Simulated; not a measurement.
# CO2 (CO2-III): the structure under pressure, part 3 of 4

The task, for CO2 (CO2-III): follow the structure under pressure.

DFT PBEsol, scalar-relativistic, plane waves, PAW.

### 4 Cell and atoms relaxed at 30 GPa

It takes the final geometry of step 3.

input.yaml reads:

```yaml
crystal:
  lattice:
    - [2.2145917739, -2.0562816819, 0.0]
    - [2.2145917739, 2.0562816819, 0.0]
    - [0.0, 0.0, 5.8003753731]
  atoms:
    - { symbol: C, position: [0.0, 0.0, 0.0] }
    - { symbol: C, position: [0.5, 0.5, 0.5] }
    - { symbol: O, position: [0.7745700522, 0.2254299478, 0.1198492855] }
    - { symbol: O, position: [0.2254299478, 0.7745700522, 0.8801507145] }
    - { symbol: O, position: [0.7254299478, 0.2745700522, 0.6198492855] }
    - { symbol: O, position: [0.2745700522, 0.7254299478, 0.3801507145] }
scf:
  occupations: { method: fixed }
output:
  forces: true
  stress: true
  eigenvalues: true
hamiltonian:
  xc: pbesol
basis:
  ecutwfc: 600
kpoints:
  mp_grid: { grid: [6, 6, 5] }
relax:
  f_tol: 0.003
  max_steps: 60
  cell: { stress_tol: 0.03, p_target: 30 }
```

The run is started by

```console
$ dft run input.yaml --threads 3 --pin off --max-ram 8192MiB --backend cpu --events-out ev --progress --plain --runs-dir out
```

Standard output:

```text
Warning: RAYON_NUM_THREADS=3 ignored (pool sized by the plan → 3); use --threads N
Engine: dft, x86_64-unknown-linux-gnu
Pseudopotentials: kind: paw
Pseudopotential: C, paw, valence charge 4, recommended cutoff 420 eV (normal), C.paw
Pseudopotential: O, paw, valence charge 6, recommended cutoff 420 eV (normal), O.paw
Functional definition: PBEsol
  exchange = pbesol_x
  correlation = pbesol_c
Crystal: 6 atoms, lattice volume = 52.828 Å³
Basis set: ecut = 600 eV, 1727 PW (Γ), exchange–correlation on 50×50×96 points (8 copies of the dense FFT grid, shifted against one another)
Bands: 22, of which v1, the nominal top of the filled ones, is band 16 counted from 1 (15 counted from 0)
Symmetry: 8 space group operations
Space group: Cmce (ITA 64), of the structure as read, at distance tolerance 3.8e-5 Å
k-points: 39 of 180
Non-local potential: C, projectors of the file, l = 0: 2, l = 1: 2, l = 2: 1
Non-local potential: O, projectors of the file, l = 0: 2, l = 1: 2, l = 2: 1
PAW form: soft (Blöchl's): semilocal exchange-correlation on the pseudo side does not see the compensation charge
PAW frozen core: C, regenerated for the run's functional, and the local potential with it (the file was generated under x = pbe(κ = 0.804, μ = 0.2195149727645171), c = pbe(β = 0.06672455060314922))
PAW frozen core: O, regenerated for the run's functional, and the local potential with it (the file was generated under x = pbe(κ = 0.804, μ = 0.2195149727645171), c = pbe(β = 0.06672455060314922))
PAW one-centre angular grid: C, 110 points (default); XC on 64 Gauss nodes
PAW one-centre angular grid: O, 110 points (default); XC on 64 Gauss nodes
Initial density: superposition of atomic densities (neutral atoms: chi_scale 0, normalization atom), corrected by the library's trained network
Initial wavefunctions: pseudopotential atomic-orbital guess
Functional: x = pbesol(κ = 0.804, μ = 0.12345679012345678), c = pbesol(β = 0.046)
SCF iter   1: F=—  HF=-2733.252648 eV  |F-HF|=—  |Δ(HF+E_count)|=         —  Δρ=1.79e-2  dr2=1.20e-1  ethr=1.77e-3  ⟨swp⟩=4.3  Hψ=3629  notcnv=0  defer=99
preconditioner: auto → none  [insulator: Δε(μ)=5.194 eV  Ē_g=16.768 eV  n_scr=16 (ndim 8)  ℏωp=28.9 eV  f_vac=0.000  ε∞_Penn≈4.0]
SCF iter   2: F=—  HF=-2733.234800 eV  |F-HF|=—  |Δ(HF+E_count)|=   1.78e-2  Δρ=9.63e-3  dr2=3.87e-2  ethr=3.76e-4  ⟨swp⟩=2.0  Hψ=1805  notcnv=0  defer=147
SCF iter   3: F=—  HF=-2733.224863 eV  |F-HF|=—  |Δ(HF+E_count)|=   9.94e-3  Δρ=2.17e-3  dr2=8.76e-4  ethr=1.21e-4  ⟨swp⟩=2.0  Hψ=1374  notcnv=0  defer=154
SCF iter   4: F=—  HF=-2733.225726 eV  |F-HF|=—  |Δ(HF+E_count)|=   8.63e-4  Δρ=3.99e-4  dr2=3.78e-5  ethr=2.74e-6  ⟨swp⟩=2.2  Hψ=1492  notcnv=0  defer=156
SCF iter   5: F=—  HF=-2733.225728 eV  |F-HF|=—  |Δ(HF+E_count)|=   2.62e-6  Δρ=1.40e-4  dr2=3.11e-6  ethr=1.18e-7  ⟨swp⟩=2.9  Hψ=1455  notcnv=0  defer=60
SCF iter   6: F=—  HF=-2733.225729 eV  |F-HF|=—  |Δ(HF+E_count)|=   3.74e-7  Δρ=3.91e-5  dr2=4.27e-7  ethr=9.71e-9  ⟨swp⟩=2.0  Hψ=1396  notcnv=0  defer=60
SCF iter   7: F=-2733.225729 eV  HF=-2733.225729 eV  |F-HF|=2.24e-8  |Δ(HF+E_count)|=   1.12e-7  Δρ=1.12e-5  dr2=3.04e-8  ethr=3.13e-10  ⟨swp⟩=10.5  Hψ=3941  notcnv=0
SCF 1 converged in 7 iterations: F = -2733.225729 eV  dr2 = 3.04e-8
relax step   1: F+E_penalty+E_count = -2733.22572855 eV  Δ(F+E_penalty+E_count) = +0.000e0 eV  max|allowed force component| = 2.438e-4 eV/Å  Δτ_max = 0.0000 Å  P = +19.984 GPa  Ω = 52.828 Å³  (7 SCF iters, dr2 threshold 1.00e-7 eV, accepted)
Crystal: 6 atoms, lattice volume = 46.626 Å³
Basis set: ecut = 600 eV, 1561 PW (Γ), exchange–correlation on 50×50×96 points (8 copies of the dense FFT grid, shifted against one another)
Initial density: handed on by an earlier stage of this run
Initial wavefunctions: those handed on with the density
iter 1 solved again at ethr=3.30e-4 eV; its pass at ethr=3.10e-3 eV (dr2=1.06e-1 eV) is discarded
SCF iter   1: F=—  HF=-2732.203052 eV  |F-HF|=—  |Δ(HF+E_count)|=         —  Δρ=1.78e-2  dr2=1.00e-1  ethr=3.30e-4  ⟨swp⟩=1.9  Hψ=4359  notcnv=0  defer=93
preconditioner: auto → none  [insulator: Δε(μ)=4.708 eV  Ē_g=17.239 eV  n_scr=16 (ndim 8)  ℏωp=30.8 eV  f_vac=0.000  ε∞_Penn≈4.2]
SCF iter   2: F=—  HF=-2732.175064 eV  |F-HF|=—  |Δ(HF+E_count)|=   2.80e-2  Δρ=8.81e-3  dr2=1.50e-2  ethr=3.13e-4  ⟨swp⟩=2.0  Hψ=1487  notcnv=0  defer=151
SCF iter   3: F=—  HF=-2732.171963 eV  |F-HF|=—  |Δ(HF+E_count)|=   3.10e-3  Δρ=3.61e-3  dr2=3.46e-3  ethr=4.70e-5  ⟨swp⟩=2.0  Hψ=1484  notcnv=0  defer=154
SCF iter   4: F=—  HF=-2732.171360 eV  |F-HF|=—  |Δ(HF+E_count)|=   6.03e-4  Δρ=1.08e-3  dr2=1.37e-4  ethr=1.08e-5  ⟨swp⟩=2.0  Hψ=1318  notcnv=0  defer=156
SCF iter   5: F=—  HF=-2732.171387 eV  |F-HF|=—  |Δ(HF+E_count)|=   2.70e-5  Δρ=1.19e-4  dr2=2.01e-6  ethr=4.29e-7  ⟨swp⟩=2.8  Hψ=1409  notcnv=0  defer=63
SCF iter   6: F=-2732.171388 eV  HF=-2732.171388 eV  |F-HF|=1.02e-7  |Δ(HF+E_count)|=   9.77e-7  Δρ=1.92e-5  dr2=1.40e-7  ethr=1.87e-9  ⟨swp⟩=10.1  Hψ=4649  notcnv=0
SCF 2 converged in 6 iterations: F = -2732.171388 eV  dr2 = 1.40e-7
relax step   2: F+E_penalty+E_count = -2732.17138779 eV  Δ(F+E_penalty+E_count) = +1.054e0 eV  max|allowed force component| = 3.928e-2 eV/Å  Δτ_max = 0.0406 Å  P = +36.093 GPa  Ω = 46.626 Å³  energy of the carried Pulay correction = +2.476e-3 eV  (6 SCF iters, dr2 threshold 6.00e-7 eV, accepted)
Crystal: 6 atoms, lattice volume = 48.843 Å³
Basis set: ecut = 600 eV, 1619 PW (Γ), exchange–correlation on 50×50×96 points (8 copies of the dense FFT grid, shifted against one another)
iter 1 solved again at ethr=5.91e-5 eV; its pass at ethr=3.10e-3 eV (dr2=1.89e-2 eV) is discarded
SCF iter   1: F=—  HF=-2732.627539 eV  |F-HF|=—  |Δ(HF+E_count)|=         —  Δρ=6.99e-3  dr2=1.71e-2  ethr=5.91e-5  ⟨swp⟩=2.0  Hψ=4283  notcnv=0  defer=67
preconditioner: auto → none  [insulator: Δε(μ)=4.857 eV  Ē_g=17.023 eV  n_scr=16 (ndim 8)  ℏωp=30.1 eV  f_vac=0.000  ε∞_Penn≈4.1]
SCF iter   2: F=—  HF=-2732.623105 eV  |F-HF|=—  |Δ(HF+E_count)|=   4.43e-3  Δρ=3.54e-3  dr2=2.68e-3  ethr=5.35e-5  ⟨swp⟩=2.0  Hψ=1484  notcnv=0  defer=154
SCF iter   3: F=—  HF=-2732.622574 eV  |F-HF|=—  |Δ(HF+E_count)|=   5.31e-4  Δρ=1.41e-3  dr2=5.75e-4  ethr=8.39e-6  ⟨swp⟩=2.0  Hψ=1482  notcnv=0  defer=156
SCF iter   4: F=—  HF=-2732.622508 eV  |F-HF|=—  |Δ(HF+E_count)|=   6.62e-5  Δρ=5.07e-4  dr2=5.64e-5  ethr=1.80e-6  ⟨swp⟩=2.6  Hψ=1403  notcnv=0  defer=60
SCF iter   5: F=—  HF=-2732.622509 eV  |F-HF|=—  |Δ(HF+E_count)|=   1.07e-6  Δρ=7.96e-5  dr2=1.42e-6  ethr=1.76e-7  ⟨swp⟩=2.0  Hψ=1411  notcnv=0  defer=62
SCF iter   6: F=-2732.622509 eV  HF=-2732.622509 eV  |F-HF|=2.45e-9  |Δ(HF+E_count)|=   4.38e-7  Δρ=6.30e-6  dr2=1.62e-8  ethr=1.87e-9  ⟨swp⟩=9.3  Hψ=4211  notcnv=0
SCF 3 converged in 6 iterations: F = -2732.622509 eV  dr2 = 1.62e-8
relax step   3: F+E_penalty+E_count = -2732.62250943 eV  Δ(F+E_penalty+E_count) = -4.511e-1 eV  max|allowed force component| = 2.205e-2 eV/Å  Δτ_max = 0.0151 Å  P = +29.155 GPa  Ω = 48.843 Å³  energy of the carried Pulay correction = +1.542e-3 eV  (6 SCF iters, dr2 threshold 6.00e-7 eV, accepted)
Crystal: 6 atoms, lattice volume = 48.604 Å³
Basis set: ecut = 600 eV, 1615 PW (Γ), exchange–correlation on 50×50×96 points (8 copies of the dense FFT grid, shifted against one another)
iter 1 solved again at ethr=7.14e-7 eV; its pass at ethr=3.10e-3 eV (dr2=2.29e-4 eV) is discarded
SCF iter   1: F=—  HF=-2732.578541 eV  |F-HF|=—  |Δ(HF+E_count)|=         —  Δρ=7.38e-4  dr2=1.89e-4  ethr=7.14e-7  ⟨swp⟩=2.8  Hψ=4161  notcnv=0  defer=152
preconditioner: auto → none  [insulator: Δε(μ)=4.880 eV  Ē_g=17.064 eV  n_scr=16 (ndim 8)  ℏωp=30.1 eV  f_vac=0.000  ε∞_Penn≈4.1]
SCF iter   2: F=—  HF=-2732.578498 eV  |F-HF|=—  |Δ(HF+E_count)|=   4.31e-5  Δρ=3.52e-4  dr2=2.63e-5  ethr=5.91e-7  ⟨swp⟩=2.0  Hψ=1416  notcnv=0  defer=152
SCF iter   3: F=—  HF=-2732.578492 eV  |F-HF|=—  |Δ(HF+E_count)|=   5.24e-6  Δρ=1.43e-4  dr2=6.49e-6  ethr=8.22e-8  ⟨swp⟩=2.0  Hψ=1391  notcnv=0  defer=152
SCF iter   4: F=-2732.578491 eV  HF=-2732.578491 eV  |F-HF|=1.27e-8  |Δ(HF+E_count)|=   1.13e-6  Δρ=4.59e-5  dr2=2.54e-7  ethr=1.87e-9  ⟨swp⟩=7.4  Hψ=4833  notcnv=0
SCF 4 converged in 4 iterations: F = -2732.578491 eV  dr2 = 2.54e-7
relax step   4: F+E_penalty+E_count = -2732.57849124 eV  Δ(F+E_penalty+E_count) = +4.402e-2 eV  max|allowed force component| = 1.103e-2 eV/Å  Δτ_max = 0.0014 Å  P = +29.899 GPa  Ω = 48.604 Å³  energy of the carried Pulay correction = +1.640e-3 eV  (4 SCF iters, dr2 threshold 6.00e-7 eV, accepted)
Basis set: ecut = 600 eV, 1613 PW (Γ), exchange–correlation on 50×50×96 points (8 copies of the dense FFT grid, shifted against one another)
iter 1 solved again at ethr=7.00e-8 eV; its pass at ethr=3.10e-3 eV (dr2=2.24e-5 eV) is discarded
SCF iter   1: F=—  HF=-2732.578384 eV  |F-HF|=—  |Δ(HF+E_count)|=         —  Δρ=3.91e-4  dr2=2.67e-5  ethr=7.00e-8  ⟨swp⟩=3.0  Hψ=4354  notcnv=0  defer=156
preconditioner: auto → none  [insulator: Δε(μ)=4.888 eV  Ē_g=17.058 eV  n_scr=16 (ndim 8)  ℏωp=30.1 eV  f_vac=0.000  ε∞_Penn≈4.1]
SCF iter   2: F=—  HF=-2732.578393 eV  |F-HF|=—  |Δ(HF+E_count)|=   8.24e-6  Δρ=1.80e-4  dr2=4.51e-6  ethr=7.00e-8  ⟨swp⟩=2.1  Hψ=1398  notcnv=0  defer=156
SCF iter   3: F=—  HF=-2732.578393 eV  |F-HF|=—  |Δ(HF+E_count)|=   3.31e-7  Δρ=4.86e-5  dr2=6.41e-7  ethr=1.41e-8  ⟨swp⟩=2.5  Hψ=1441  notcnv=0  defer=156
SCF iter   4: F=—  HF=-2732.578393 eV  |F-HF|=—  |Δ(HF+E_count)|=   1.06e-7  Δρ=1.88e-5  dr2=1.09e-7  ethr=3.19e-10  ⟨swp⟩=8.9  Hψ=4596  notcnv=0
SCF iter   5: F=-2732.578393 eV  HF=-2732.578393 eV  |F-HF|=2.78e-9  |Δ(HF+E_count)|=   2.17e-8  Δρ=4.52e-6  dr2=4.81e-9  ethr=3.19e-10  ⟨swp⟩=4.0  Hψ=2713  notcnv=0
SCF 5 converged in 5 iterations: F = -2732.578393 eV  dr2 = 4.81e-9
relax step   5: F+E_penalty+E_count = -2732.57839272 eV  Δ(F+E_penalty+E_count) = +9.852e-5 eV  max|allowed force component| = 1.799e-2 eV/Å  Δτ_max = 0.0007 Å  P = +29.850 GPa  Ω = 48.604 Å³  energy of the carried Pulay correction = +1.641e-3 eV  (5 SCF iters, dr2 threshold 1.02e-7 eV, accepted)
Crystal: 6 atoms, lattice volume = 48.585 Å³
iter 1 solved again at ethr=5.38e-8 eV; its pass at ethr=3.10e-3 eV (dr2=1.72e-5 eV) is discarded
SCF iter   1: F=—  HF=-2732.574872 eV  |F-HF|=—  |Δ(HF+E_count)|=         —  Δρ=2.49e-4  dr2=1.69e-5  ethr=5.38e-8  ⟨swp⟩=3.0  Hψ=4200  notcnv=0  defer=155
preconditioner: auto → none  [insulator: Δε(μ)=4.898 eV  Ē_g=17.065 eV  n_scr=16 (ndim 8)  ℏωp=30.1 eV  f_vac=0.000  ε∞_Penn≈4.1]
SCF iter   2: F=—  HF=-2732.574880 eV  |F-HF|=—  |Δ(HF+E_count)|=   7.74e-6  Δρ=9.55e-5  dr2=1.44e-6  ethr=5.27e-8  ⟨swp⟩=2.4  Hψ=1396  notcnv=0  defer=155
SCF iter   3: F=-2732.574880 eV  HF=-2732.574880 eV  |F-HF|=4.16e-9  |Δ(HF+E_count)|=   1.51e-8  Δρ=2.79e-5  dr2=1.06e-7  ethr=4.97e-10  ⟨swp⟩=8.2  Hψ=4554  notcnv=0
SCF 6 converged in 3 iterations: F = -2732.574880 eV  dr2 = 1.06e-7
relax step   6: F+E_penalty+E_count = -2732.57488010 eV  Δ(F+E_penalty+E_count) = +3.513e-3 eV  max|allowed force component| = 6.030e-3 eV/Å  Δτ_max = 0.0005 Å  P = +30.037 GPa  Ω = 48.585 Å³  energy of the carried Pulay correction = +1.649e-3 eV  (3 SCF iters, dr2 threshold 1.59e-7 eV, accepted)
iter 1 solved again at ethr=1.92e-9 eV; its pass at ethr=3.10e-3 eV (dr2=6.14e-7 eV) is discarded
SCF iter   1: F=—  HF=-2732.575007 eV  |F-HF|=—  |Δ(HF+E_count)|=         —  Δρ=4.94e-5  dr2=6.07e-7  ethr=1.92e-9  ⟨swp⟩=2.7  Hψ=3778  notcnv=0
preconditioner: auto → none  [insulator: Δε(μ)=4.897 eV  Ē_g=17.063 eV  n_scr=16 (ndim 8)  ℏωp=30.1 eV  f_vac=0.000  ε∞_Penn≈4.1]
SCF iter   2: F=—  HF=-2732.575020 eV  |F-HF|=—  |Δ(HF+E_count)|=   1.28e-5  Δρ=1.67e-5  dr2=3.60e-8  ethr=1.90e-9  ⟨swp⟩=2.0  Hψ=1329  notcnv=0
SCF iter   3: F=-2732.575020 eV  HF=-2732.575020 eV  |F-HF|=6.64e-11  |Δ(HF+E_count)|=   1.21e-9  Δρ=5.48e-6  dr2=3.86e-9  ethr=3.06e-11  ⟨swp⟩=7.0  Hψ=4101  notcnv=0
SCF 7 converged in 3 iterations: F = -2732.575020 eV  dr2 = 3.86e-9
relax step   7: F+E_penalty+E_count = -2732.57501970 eV  Δ(F+E_penalty+E_count) = -1.396e-4 eV  max|allowed force component| = 1.827e-4 eV/Å  Δτ_max = 0.0001 Å  P = +29.999 GPa  Ω = 48.585 Å³  energy of the carried Pulay correction = +1.649e-3 eV  (3 SCF iters, dr2 threshold 9.79e-9 eV, accepted)
Basis set: ecut = 600 eV, 1613 PW (Γ), exchange–correlation on 48×48×96 points (8 copies of the dense FFT grid, shifted against one another)
Initial wavefunctions: pseudopotential atomic-orbital guess (no wavefunctions were taken with the density)
iter 1 solved again at ethr=2.71e-8 eV; its pass at ethr=3.10e-3 eV (dr2=8.67e-6 eV) is discarded
SCF iter   1: F=—  HF=-2732.573595 eV  |F-HF|=—  |Δ(HF+E_count)|=         —  Δρ=1.61e-4  dr2=9.55e-7  ethr=2.71e-8  ⟨swp⟩=4.4  Hψ=6308  notcnv=0  defer=153
preconditioner: auto → none  [insulator: Δε(μ)=4.897 eV  Ē_g=17.068 eV  n_scr=16 (ndim 8)  ℏωp=30.1 eV  f_vac=0.000  ε∞_Penn≈4.1]
SCF iter   2: F=—  HF=-2732.573525 eV  |F-HF|=—  |Δ(HF+E_count)|=   6.93e-5  Δρ=8.10e-5  dr2=2.43e-7  ethr=2.98e-9  ⟨swp⟩=2.5  Hψ=1371  notcnv=0  defer=107
SCF iter   3: F=—  HF=-2732.573526 eV  |F-HF|=—  |Δ(HF+E_count)|=   8.30e-7  Δρ=8.10e-6  dr2=2.38e-8  ethr=7.60e-10  ⟨swp⟩=2.7  Hψ=1494  notcnv=0  defer=107
SCF iter   4: F=—  HF=-2732.573526 eV  |F-HF|=—  |Δ(HF+E_count)|=   6.42e-9  Δρ=1.65e-6  dr2=3.45e-10  ethr=7.45e-11  ⟨swp⟩=2.0  Hψ=1404  notcnv=0  defer=107
SCF iter   5: F=-2732.573526 eV  HF=-2732.573526 eV  |F-HF|=2.59e-11  |Δ(HF+E_count)|=  1.21e-10  Δρ=4.47e-7  dr2=1.52e-11  ethr=1.00e-12  ⟨swp⟩=10.9  Hψ=5731  notcnv=0
SCF 8 converged in 5 iterations: F = -2732.573526 eV  dr2 = 1.52e-11
relax step   8: F+E_penalty+E_count = -2732.57352623 eV  Δ(F+E_penalty+E_count) = +1.493e-3 eV  max|allowed force component| = 1.351e-3 eV/Å  Δτ_max = 0.0000 Å  P = +29.994 GPa  Ω = 48.585 Å³  stress off target by 1.59e-2 GPa  SCF on the basis re-selected at this cell (its energy is not comparable with the rows above)  (5 SCF iters)
basis re-selected at this cell: Δ(F+E_penalty+E_count) = +1.493e-3 eV, ΔP = -0.005 GPa vs the last step (what re-selecting the basis moved, of the pressure what is left beyond the Pulay correction that the steps carried, after the strain that the cell walked since its last selection, with what the two solves' SCF thresholds leave and, on support functions, any second-order correction that the steps lacked; it is no measure of the basis error at this ecutwfc). The dense FFT grid was sized anew with the basis: this SCF ran on 24×24×48 points, the steps before it on 25×25×48, so part of this shift can come from that change (see relax.cell in the input reference). This SCF's stress stands 1.59e-2 GPa from its target on what of the cell is left free (relax.cell.stress_tol is 3.00e-2 GPa) and its largest allowed force component is 1.35e-3 eV/Å (relax.f_tol is 3.00e-3 eV/Å): within both
SCF converged after 5 iterations
Free energy (F): -2732.573526 eV
Harris-Foulkes:  -2732.573526 eV  (|F-HF|=2.59e-11)
Internal energy: -2732.573526 eV  (E = F + TS)
E sigma→0 (E₀):  -2732.573526 eV
Fermi energy:    4.420809 eV
--- Per-component energies (eV) ---
  E_band       = -127.523511
  E_kinetic    = 883.154016
  E_local      = -1634.826263  (includes V_loc(G=0)·N_el)
  E_nonlocal   = 254.567017
  E_hartree    = 507.949898
  E_xc         = -382.019949
  E_vxc        = -486.012267  (∫ρ·V_xc dr)
  E_paw        = -803.280062  (= ΣΔE_a)
  E_vpaw       = -160.308219  (= ΣTr[D̂ρ^β])
  E_aug_tail   = 0.002445  (compensation charges beyond the density's cutoff)
  E_ewald      = -1558.303980
  E_core_change = 0.183353  (= ΣΔE_core)
  E_smearing   = -0.000000  (= −TS)
  E_closure    = -0.000000  (closes the sum)
  Σ components = -2732.573526   (vs F -2732.573526, Δ=0.00e0)
--- Forces (eV/Å), atoms counted from 1 ---
  atom   1  C      0.00000000    -0.00000000     0.00000000
  atom   2  C     -0.00000000     0.00000000    -0.00000000
  atom   3  O     -0.00000000     0.00135096     0.00118972
  atom   4  O      0.00000000    -0.00135096    -0.00118972
  atom   5  O      0.00000000    -0.00135096     0.00118972
  atom   6  O     -0.00000000     0.00135096    -0.00118972
  max |Σ_I F_I| component: 7.89e-31 eV/Å
--- Stress (GPa, compression-positive) ---
       29.984123       0.000000       0.000000
        0.000000      30.001158      -0.000000
        0.000000      -0.000000      29.997404
  P = ⅓ Tr σ = 29.9942 GPa (299.942 kbar)
--- Band table (eV; the first three rows and the last of 39) ---
  k-point 0: bands = ["-18.2640", "-17.3464", "-16.2155", "-15.6424", "-3.2539", "-1.7316", "-1.5681", "-0.4888", "1.0506", "1.2478", "1.2480", "1.4578", "1.8666", "1.8963", "2.6917", "3.0305", "9.3176", "10.4325", "10.8745", "12.0098", "13.3637", "15.3274"]
  k-point 1: bands = ["-18.1999", "-17.4793", "-16.1147", "-15.6731", "-3.1478", "-1.9590", "-1.4280", "-0.4254", "1.0420", "1.0711", "1.1878", "1.3683", "1.9710", "2.0458", "2.6971", "2.9288", "9.4651", "10.6580", "10.7184", "12.3574", "13.0632", "14.9678"]
  k-point 2: bands = ["-18.0180", "-17.7530", "-15.9262", "-15.7678", "-2.8469", "-2.4109", "-1.0480", "-0.5928", "0.8943", "1.0314", "1.1326", "1.2348", "2.2413", "2.3443", "2.5446", "2.6688", "9.8475", "10.3225", "11.3429", "12.2781", "13.1780", "14.1361"]
  k-point 38: bands = ["-16.6715", "-16.5606", "-16.2470", "-16.2185", "-3.4257", "-3.1339", "-3.0160", "-2.6023", "-0.9673", "-0.7419", "-0.0910", "-0.0709", "2.0246", "2.5682", "3.0101", "3.7080", "12.1911", "13.0791", "13.7035", "13.8359", "15.8913", "16.8305"]
--- Relaxed structure (7 steps of the walk, 7 accepted, 1 SCFs on fresh bases) ---
  F+E_penalty+E_count = -2732.57352623 eV   max|allowed force component| = 1.351e-3 eV/Å   (the final SCF, on the basis selected at the relaxed cell)
  cell:  # Å, volume = 48.5855 Å³
    - [2.137024173451296, -2.0006581137424955, 5.4190330728741595e-18]
    - [2.137024173451296, 2.0006581137424955, -5.419033072874147e-18]
    - [1.6672362755016115e-32, -1.528605067029056e-17, 5.681909758686626]
  atoms:
    - { symbol: C, position: [-6.158300271051903e-36, -6.524162784514126e-36, -2.803789675872446e-20] }
    - { symbol: C, position: [0.5, 0.5, 0.5] }
    - { symbol: O, position: [0.7689784928098284, 0.23102150719017156, 0.12217912840057024] }
    - { symbol: O, position: [0.23102150719017156, 0.7689784928098284, 0.8778208715994298] }
    - { symbol: O, position: [0.7310215071901714, 0.26897849280982855, 0.6221791284005701] }
    - { symbol: O, position: [0.26897849280982855, 0.7310215071901714, 0.37782087159942984] }
```

It took 30 s on 3 threads of AMD EPYC 7R43 (Zen 3), shared host; peak memory 0.43 GiB.

The steps of the relaxation:

```
step  energy from step 1 (eV/cell)  largest force component (eV/Å)  pressure (GPa)  volume (Å³)
   1                        0.0000                          0.0002           19.98        52.83
   2                        1.0543                          0.0393           36.09        46.63
   3                        0.6032                          0.0220           29.16        48.84
   4                        0.6472                          0.0110           29.90        48.60
   5                        0.6473                          0.0180           29.85        48.60
   6                        0.6508                          0.0060           30.04        48.58
   7                        0.6507                          0.0002           30.00        48.59
   8                        0.6522                          0.0014           29.99        48.59
```

Step 1 is the start. Step 8 repeats the geometry before it on a plane-wave basis chosen anew for that cell, so its energy need not be comparable with the rows above.

Lengths and angles in the start's conventional setting:

«Before» is this run's own start.

|  | before | after | change |
| --- | --- | --- | --- |
| a (Å) | 4.429 | 4.274 | -3.5 % |
| b (Å) | 4.113 | 4.001 | -2.7 % |
| c (Å) | 5.800 | 5.682 | -2.0 % |
| volume (Å³/atom) | 8.80 | 8.10 | -8.0 % |
| shortest distance (Å) | 1.159 | 1.156 | -0.2 % |
| space group (0.01 Å) | Cmce | Cmce | same |

The run keeps the 8 symmetry operations of the start, so it could not have lowered the symmetry.

(Continued in part 4 of 4.)
